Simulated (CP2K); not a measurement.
# A workflow on BSi2AsH8 (SMILES [SiH3]B([SiH3])[AsH2])

Wanted: a geometry optimisation (GFN2-xTB), then a geometry optimisation, then a band of images between two shapes (GFN2-xTB) of BSi2AsH8. 

The results are computed with CP2K 2026.2.

2 further runs of the same task are left out: 1 that didn't finish, 1 set aside as unsound or not needed.

### Step 1. The system as given

BSi2AsH8 has 12 atoms, charge 0, and is taken as a singlet. As SMILES, `[SiH3]B([SiH3])[AsH2]`. The shape comes from a force field and isn't a relaxed structure. The run starts from this shape.

Bond lengths: Si1–B2 1.878 Å, B2–Si3 1.914 Å, B2–As4 2.025 Å, Si1–H5 1.504 Å, Si1–H6 1.522 Å, Si1–H7 1.489 Å, Si3–H8 1.438 Å, Si3–H9 1.500 Å, Si3–H10 1.497 Å, As4–H11 1.641 Å, As4–H12 1.596 Å. Some angles: Si1–B2–Si3 119.4°, Si1–B2–As4 121.0°, Si3–B2–As4 119.5°, B2–Si1–H5 111.6°, B2–Si1–H6 110.7°, B2–Si1–H7 111.9°, B2–Si3–H8 112.2°, B2–Si3–H9 111.4°, B2–Si3–H10 110.8°, B2–As4–H11 90.3°.

### Step 2. A geometry optimisation at GFN2-xTB (run 1)

Contents of gas.inp:

```
&GLOBAL
  PROJECT_NAME gas
  RUN_TYPE GEO_OPT
  PRINT_LEVEL LOW
&END GLOBAL

&MOTION
  &GEO_OPT
    OPTIMIZER LBFGS
    MAX_ITER 100
    MAX_FORCE 4.5E-04
    RMS_FORCE 3.0E-04
  &END GEO_OPT
  &PRINT
    &TRAJECTORY
      &EACH
        GEO_OPT 1
      &END EACH
    &END TRAJECTORY
    &FORCES ON
      &EACH
        GEO_OPT 1
      &END EACH
    &END FORCES
    &RESTART OFF
    &END RESTART
    &RESTART_HISTORY OFF
    &END RESTART_HISTORY
  &END PRINT
&END MOTION

&FORCE_EVAL
  METHOD QS
  &DFT
    &QS
      METHOD XTB
      EPS_DEFAULT 1.0E-10
      &XTB
        GFN_TYPE TBLITE
        &TBLITE
          METHOD GFN2
        &END TBLITE
        CHECK_ATOMIC_CHARGES F
      &END XTB
    &END QS
    &POISSON
      PERIODIC NONE
      POISSON_SOLVER ANALYTIC
    &END POISSON
    &SCF
      SCF_GUESS ATOMIC
      EPS_SCF 1.0E-07
      MAX_SCF 150
      ADDED_MOS 4
      &DIAGONALIZATION
        ALGORITHM STANDARD
      &END DIAGONALIZATION
      &MIXING
        METHOD DIRECT_P_MIXING
        ALPHA 0.4
      &END MIXING
    &END SCF
    &PRINT
      &MOMENTS
        PERIODIC F
        REFERENCE COM
        MAX_MOMENT 1
      &END MOMENTS
      &MULLIKEN OFF
      &END MULLIKEN
      &HIRSHFELD OFF
      &END HIRSHFELD
    &END PRINT
  &END DFT
  &SUBSYS
    &CELL
      ABC 15.9 17 16.8
      PERIODIC NONE
    &END CELL
    &COORD
      Si     7.049550     9.954400     7.249200
      B      7.823350     8.504300     8.158400
      Si     8.754950     8.814600     9.801400
      As     7.775250     6.637100     7.377400
      H      6.346150     9.510100     5.995900
      H      6.003650    10.638600     8.118300
      H      8.060250    10.988200     6.891600
      H      7.907650     9.401500    10.804100
      H      9.896350     9.768700     9.611800
      H      9.326850     7.539600    10.337300
      H      6.165950     6.785800     7.095300
      H      7.372550     6.011800     8.789500
    &END COORD
  &END SUBSYS
&END FORCE_EVAL
```

Run with:

```
$ OMP_NUM_THREADS=1 cp2k.psmp -i gas.inp -o gas.out
```

The program printed:

```text
CP2K| version string:                                       CP2K version 2026.2
[...]
 GLOBAL| Method name                                                        CP2K
[...]
 GLOBAL| Run type                                                        GEO_OPT
[...]
                             - Atoms:                                         12
[...]
                             - Spherical basis functions:                     39
[...]
 Number of electrons:                                                         24
[...]
  *** SCF run converged in    20 steps ***
[...]
 ENERGY| Total FORCE_EVAL ( QS ) energy [hartree]            -11.062396556748402
[...]
 OPT| Step number                                                              1
[...]
 OPT| Total energy [hartree]                                      -11.0702937843
[...]
 OPT| Step number                                                             21
[...]
 OPT| Total energy [hartree]                                      -11.0746361212
[...]
 OPT| Step number                                                             22
[...]
 OPT| Total energy [hartree]                                      -11.0746380341
[...]
 ***                    GEOMETRY OPTIMIZATION COMPLETED                      ***
[...]
  *** SCF run converged in     4 steps ***
[...]
  Fermi energy:                                                -0.32386350820667
[...]
 TB_DIPOLE| Moment [Debye]          0.19951526      -0.48466884      -0.36310779
 TB_DIPOLE| Derivative [a.u.]       0.00000000       0.00000000       0.00000000
 ENERGY| Total FORCE_EVAL ( QS ) energy [hartree]            -11.074638034050327
[...]
```

Run time: 2.3 s. Hardware: 1 thread of AMD EPYC 7R43 (Zen 3), shared host; peak memory 0.19 GiB.

Step by step:

| step | energy from the first frame kept (eV) | largest force (eV/Å) |
| --- | --- | --- |
| 1 | 0.0000 | 0.7432 |
| 2 | -0.0421 | 0.3010 |
| 3 | -0.0577 | 0.2270 |
| 4 | -0.0720 | 0.2986 |
| 5 | -0.1018 | 0.3713 |
| 6 | -0.1063 | 0.4413 |
| 7 | -0.1124 | 0.1721 |
| 8 | -0.1139 | 0.0369 |
| 9 | -0.1144 | 0.0586 |
| 10 | -0.1150 | 0.0538 |
| 11 | -0.1153 | 0.1294 |
| 12 | -0.1159 | 0.0428 |
| 13 | -0.1162 | 0.0311 |
| 14 | -0.1164 | 0.0334 |
| 15 | -0.1169 | 0.0587 |
| 16 | -0.1171 | 0.0812 |
| 17 | -0.1175 | 0.0259 |
| 18 | -0.1177 | 0.0224 |
| 19 | -0.1179 | 0.0240 |
| 20 | -0.1180 | 0.0662 |
| 21 | -0.1182 | 0.0154 |
| 22 | -0.1182 | 0.0111 |
| 23 | -0.1182 | 0.0111 |

After the run. Bond lengths: Si1–B2 1.968 Å, B2–Si3 1.968 Å, B2–As4 1.991 Å, Si1–H5 1.480 Å, Si1–H6 1.475 Å, Si1–H7 1.475 Å, Si3–H8 1.475 Å, Si3–H9 1.475 Å, Si3–H10 1.480 Å, As4–H11 1.506 Å, As4–H12 1.506 Å. Some angles: Si1–B2–Si3 121.2°, Si1–B2–As4 119.3°, Si3–B2–As4 119.3°, B2–Si1–H5 114.6°, B2–Si1–H6 112.2°, B2–Si1–H7 113.4°, B2–Si3–H8 112.1°, B2–Si3–H9 113.5°, B2–Si3–H10 114.7°, B2–As4–H11 97.2°.

### Step 3. A geometry optimisation at GFN2-xTB (run 2)

Contents of calc.inp:

```
&GLOBAL
 PROJECT_NAME calc
 RUN_TYPE GEO_OPT
 PRINT_LEVEL LOW
&END

&FORCE_EVAL
 METHOD QUICKSTEP
 &DFT
  CHARGE 0
  MULTIPLICITY 1
  &QS
   METHOD XTB
   EPS_DEFAULT 1.0E-10
   &XTB
    GFN_TYPE TBLITE
    &TBLITE
     METHOD GFN2
    &END
    CHECK_ATOMIC_CHARGES F
   &END
  &END
  # no periodic images
  &POISSON
   PERIODIC NONE
   POISSON_SOLVER ANALYTIC
  &END
  &SCF
   SCF_GUESS ATOMIC
   EPS_SCF 1.0E-07
   MAX_SCF 150
   ADDED_MOS 4
   &DIAGONALIZATION
    ALGORITHM STANDARD
   &END
   &MIXING
    METHOD DIRECT_P_MIXING
    ALPHA 0.4
   &END
  &END
  &PRINT
   &MOMENTS
    PERIODIC F
    REFERENCE COM
    MAX_MOMENT 1
   &END
   &MULLIKEN OFF
   &END
   &HIRSHFELD OFF
   &END
  &END
 &END
 # structure
 &SUBSYS
  # box in angstrom
  &CELL
   ABC [angstrom] 16.3 17.2 16.9
   PERIODIC NONE
  &END
  &COORD
   Si     7.460516     9.921908     7.367704
   B      8.234316     8.471808     8.276904
   Si     9.165916     8.782108     9.919904
   As     8.186216     6.604608     7.495904
   H      7.707948    11.220692     8.085250
   H      8.062827    10.068994     5.977395
   H      5.992684     9.744772     7.188183
   H      8.318616     9.369008    10.922604
   H     10.307316     9.736208     9.730304
   H      9.737816     7.507108    10.455804
   H      6.576916     6.753308     7.213804
   H      7.783516     5.979308     8.908004
  &END
 &END
&END

# ionic moves
&MOTION
 &GEO_OPT
  OPTIMIZER LBFGS
  MAX_ITER 100
  MAX_FORCE 4.5E-04
  RMS_FORCE 3.0E-04
 &END
 &PRINT
  &TRAJECTORY
   &EACH
    GEO_OPT 1
   &END
  &END
  &FORCES ON
   &EACH
    GEO_OPT 1
   &END
  &END
  &RESTART OFF
  &END
  &RESTART_HISTORY OFF
  &END
 &END
&END
```

Run with:

```
$ OMP_NUM_THREADS=1 cp2k.psmp -i calc.inp -o calc.out
```

The program printed:

```text
CP2K| version string:                                       CP2K version 2026.2
[...]
 GLOBAL| Method name                                                        CP2K
[...]
 GLOBAL| Run type                                                        GEO_OPT
[...]
                             - Atoms:                                         12
[...]
                             - Spherical basis functions:                     39
[...]
 Number of electrons:                                                         24
[...]
  *** SCF run converged in    21 steps ***
[...]
 ENERGY| Total FORCE_EVAL ( QS ) energy [hartree]            -11.061723212672124
[...]
 OPT| Step number                                                              1
[...]
 OPT| Total energy [hartree]                                      -11.0697025529
[...]
 OPT| Step number                                                             20
[...]
 OPT| Total energy [hartree]                                      -11.0741944365
[...]
 OPT| Step number                                                             21
[...]
 OPT| Total energy [hartree]                                      -11.0741987237
[...]
 ***                    GEOMETRY OPTIMIZATION COMPLETED                      ***
[...]
  *** SCF run converged in     1 steps ***
[...]
  Fermi energy:                                                -0.32440568782423
[...]
 TB_DIPOLE| Moment [Debye]          0.18526817      -0.48319025      -0.35961594
 TB_DIPOLE| Derivative [a.u.]       0.00000000       0.00000000       0.00000000
 ENERGY| Total FORCE_EVAL ( QS ) energy [hartree]            -11.074198723711323
[...]
```

Wall time 2.2 s (1 thread of AMD EPYC 7R43 (Zen 3), shared host); peak memory 0.18 GiB.

The path in brief:

| step | energy from the first frame kept (eV) | largest force (eV/Å) |
| --- | --- | --- |
| 1 | 0.0000 | 0.7648 |
| 2 | -0.0433 | 0.3103 |
| 3 | -0.0592 | 0.2179 |
| 4 | -0.0732 | 0.2944 |
| 5 | -0.1025 | 0.3666 |
| 6 | -0.1070 | 0.4551 |
| 7 | -0.1135 | 0.1849 |
| 8 | -0.1154 | 0.0500 |
| 9 | -0.1162 | 0.0748 |
| 10 | -0.1172 | 0.0650 |
| 11 | -0.1174 | 0.1626 |
| 12 | -0.1184 | 0.0520 |
| 13 | -0.1188 | 0.0354 |
| 14 | -0.1192 | 0.0409 |
| 15 | -0.1199 | 0.0611 |
| 16 | -0.1206 | 0.1334 |
| 17 | -0.1216 | 0.0415 |
| 18 | -0.1219 | 0.0265 |
| 19 | -0.1222 | 0.0186 |
| 20 | -0.1222 | 0.0575 |
| 21 | -0.1223 | 0.0223 |
| 22 | -0.1223 | 0.0223 |

After the run. Bond lengths: Si1–B2 1.970 Å, B2–Si3 1.967 Å, B2–As4 1.994 Å, Si1–H5 1.473 Å, Si1–H6 1.478 Å, Si1–H7 1.478 Å, Si3–H8 1.475 Å, Si3–H9 1.475 Å, Si3–H10 1.480 Å, As4–H11 1.505 Å, As4–H12 1.506 Å. Some angles: Si1–B2–Si3 121.9°, Si1–B2–As4 118.8°, Si3–B2–As4 119.0°, B2–Si1–H5 115.9°, B2–Si1–H6 111.4°, B2–Si1–H7 112.8°, B2–Si3–H8 111.8°, B2–Si3–H9 113.3°, B2–Si3–H10 114.9°, B2–As4–H11 97.6°.

### Step 4. A band of images between two shapes at GFN2-xTB (band type D-NEB, end cart set, images 5, spring 0.01 Eh/bohr^2) (run 3)

Contents of start.xyz:

```xyz
12

Si     7.558182     9.941841     7.330350
B      8.341400     8.438232     8.330424
Si     9.374348     8.738268     9.978600
As     8.241978     6.602737     7.564775
H      6.884763     9.559545     6.068771
H      6.529660    10.654657     8.111448
H      8.546855    10.963293     6.937731
H      8.547849     9.314848    11.055631
H     10.509116     9.663159     9.801159
H      9.968387     7.516741    10.566789
H      6.784321     6.632362     7.188901
H      7.932068     5.876133     8.846827
```

Contents of image2.xyz:

```xyz
12

Si     8.306432     9.958524     7.368080
B      8.473158     8.217482     8.472386
Si     9.446940     8.718752    10.085870
As     8.245898     6.494535     7.563639
H      5.894976    10.133797     6.253337
H      7.030545    10.081637     7.810303
H      7.952892    11.490450     6.542014
H      8.574310     9.299145    11.118640
H     10.562861     9.654997     9.861763
H     10.016842     7.474082    10.628647
H      6.785793     6.571347     7.205404
H      7.928277     5.807066     8.871319
```

Contents of image3.xyz:

```xyz
12

Si     7.805580    10.188954     7.797896
B      8.414914     8.263409     8.495247
Si     9.434141     8.724489    10.073448
As     8.248430     6.482151     7.587490
H      5.837139    10.299549     6.861686
H      7.648917     9.581000     6.564971
H      7.992845    11.592934     6.700370
H      8.569309     9.301213    11.115760
H     10.550988     9.656411     9.845800
H     10.008803     7.481749    10.618954
H      6.778639     6.520102     7.228748
H      7.929219     5.809852     8.891032
```

Contents of image4.xyz:

```xyz
12

Si     7.650718     9.953336     7.608393
B      8.379655     8.294355     8.477738
Si     9.418326     8.728063    10.054903
As     8.238229     6.506307     7.587360
H      6.606731    10.865921     7.996567
H      8.149808     9.554225     6.299903
H      6.977045    11.154437     6.100478
H      8.565944     9.302432    11.108407
H     10.532695     9.662750     9.831741
H      9.999984     7.489691    10.608277
H      6.773807     6.565743     7.221398
H      7.925983     5.824552     8.886237
```

Contents of end.xyz:

```xyz
12

Si     7.555903     9.949298     7.334120
B      8.337034     8.449494     8.345583
Si     9.377286     8.736433     9.990022
As     8.239622     6.614751     7.569898
H      7.718274    11.285071     7.934426
H      8.141459    10.051012     5.981360
H      6.100645     9.800719     7.122518
H      8.550328     9.309707    11.068843
H     10.507766     9.667013     9.810723
H      9.975222     7.513799    10.571475
H      6.781346     6.633922     7.197590
H      7.934037     5.890592     8.854844
```

Contents of gas.inp:

```
&GLOBAL
  PROJECT_NAME gas
  RUN_TYPE BAND
  PRINT_LEVEL LOW
&END GLOBAL

&FORCE_EVAL
  METHOD QS
  &DFT
    &QS
      METHOD XTB
      EPS_DEFAULT 1.0E-10
      &XTB
        GFN_TYPE TBLITE
        &TBLITE
          METHOD GFN2
        &END TBLITE
        CHECK_ATOMIC_CHARGES F
      &END XTB
    &END QS
    &POISSON
      PERIODIC NONE
      POISSON_SOLVER ANALYTIC
    &END POISSON
    &SCF
      SCF_GUESS ATOMIC
      EPS_SCF 1.0E-07
      MAX_SCF 150
      ADDED_MOS 4
      &DIAGONALIZATION
        ALGORITHM STANDARD
      &END DIAGONALIZATION
      &MIXING
        METHOD DIRECT_P_MIXING
        ALPHA 0.4
      &END MIXING
    &END SCF
    &PRINT
      &MULLIKEN OFF
      &END MULLIKEN
      &HIRSHFELD OFF
      &END HIRSHFELD
    &END PRINT
  &END DFT
  &SUBSYS
    &CELL
      ABC 16.4 17.4 17.1
      PERIODIC NONE
    &END CELL
    &TOPOLOGY
      COORD_FILE_NAME start.xyz
      COORD_FILE_FORMAT XYZ
    &END TOPOLOGY
  &END SUBSYS
&END FORCE_EVAL

&MOTION
  &BAND
    BAND_TYPE D-NEB
    NUMBER_OF_REPLICA 5
    K_SPRING 0.01
    ROTATE_FRAMES T
    ALIGN_FRAMES T
    &CONVERGENCE_CONTROL
      MAX_FORCE 0.001
      RMS_FORCE 0.0007
      MAX_DR 0.005
      RMS_DR 0.003
    &END CONVERGENCE_CONTROL
    &OPTIMIZE_BAND
      OPT_TYPE DIIS
      &DIIS
        MAX_STEPS 60
        N_DIIS 3
        NO_LS T
        STEPSIZE 0.5
        MAX_STEPSIZE 1.0
        MAX_SD_STEPS 5
      &END DIIS
    &END OPTIMIZE_BAND
    &REPLICA
      COORD_FILE_NAME start.xyz
    &END REPLICA
    &REPLICA
      COORD_FILE_NAME image2.xyz
    &END REPLICA
    &REPLICA
      COORD_FILE_NAME image3.xyz
    &END REPLICA
    &REPLICA
      COORD_FILE_NAME image4.xyz
    &END REPLICA
    &REPLICA
      COORD_FILE_NAME end.xyz
    &END REPLICA
    &PROGRAM_RUN_INFO
      INITIAL_CONFIGURATION_INFO T
    &END PROGRAM_RUN_INFO
    &CONVERGENCE_INFO ON
    &END CONVERGENCE_INFO
  &END BAND
  &PRINT
    &RESTART OFF
    &END RESTART
    &RESTART_HISTORY OFF
    &END RESTART_HISTORY
  &END PRINT
&END MOTION
```

Run with:

```
$ OMP_NUM_THREADS=1 cp2k.psmp gas.inp > gas.out
```

The program printed:

```text
CP2K| version string:                                       CP2K version 2026.2
 CP2K| Input file name                                                   gas.inp

[... 390 lines left out ...]
 BAND TOTAL ENERGY [au]        =                              -55.12714437428777
[... 271 lines left out ...]
 BAND TOTAL ENERGY [au]        =                              -55.15143498997381
[... 271 lines left out ...]
 BAND TOTAL ENERGY [au]        =                              -55.16845805736550
[... 232 lines left out ...]
 dump_neb_final: Done!
[... 14 lines left out ...]
 -------------------------------------------------------------------------------
```

Run time: 20 s. Hardware: 1 thread of AMD EPYC 7R43 (Zen 3), shared host; peak memory 0.19 GiB.

The iterations ended before the threshold was met.

### Step 5. What came out

| quantity | value |
| --- | --- |
| run 1, GFN2-xTB: total energy at the end | -11.07464 Eh |
| run 1, GFN2-xTB: dipole moment (from atomic charges alone) | 0.64 D |
| run 2, GFN2-xTB: total energy at the end | -11.07420 Eh |
| run 2, GFN2-xTB: dipole moment (from atomic charges alone) | 0.63 D |
| run 3, GFN2-xTB | no result (not converged) |

What this shows: The dipole (run 1, GFN2-xTB) comes from point charges on the atoms alone, without atomic dipoles, so it is partial. The optimisation (run 1, GFN2-xTB) took 22 steps and changed the energy by -0.333 eV. The dipole (run 2, GFN2-xTB) comes from point charges on the atoms alone, without atomic dipoles, so it is partial. The optimisation (run 2, GFN2-xTB) took 21 steps and changed the energy by -0.339 eV. 
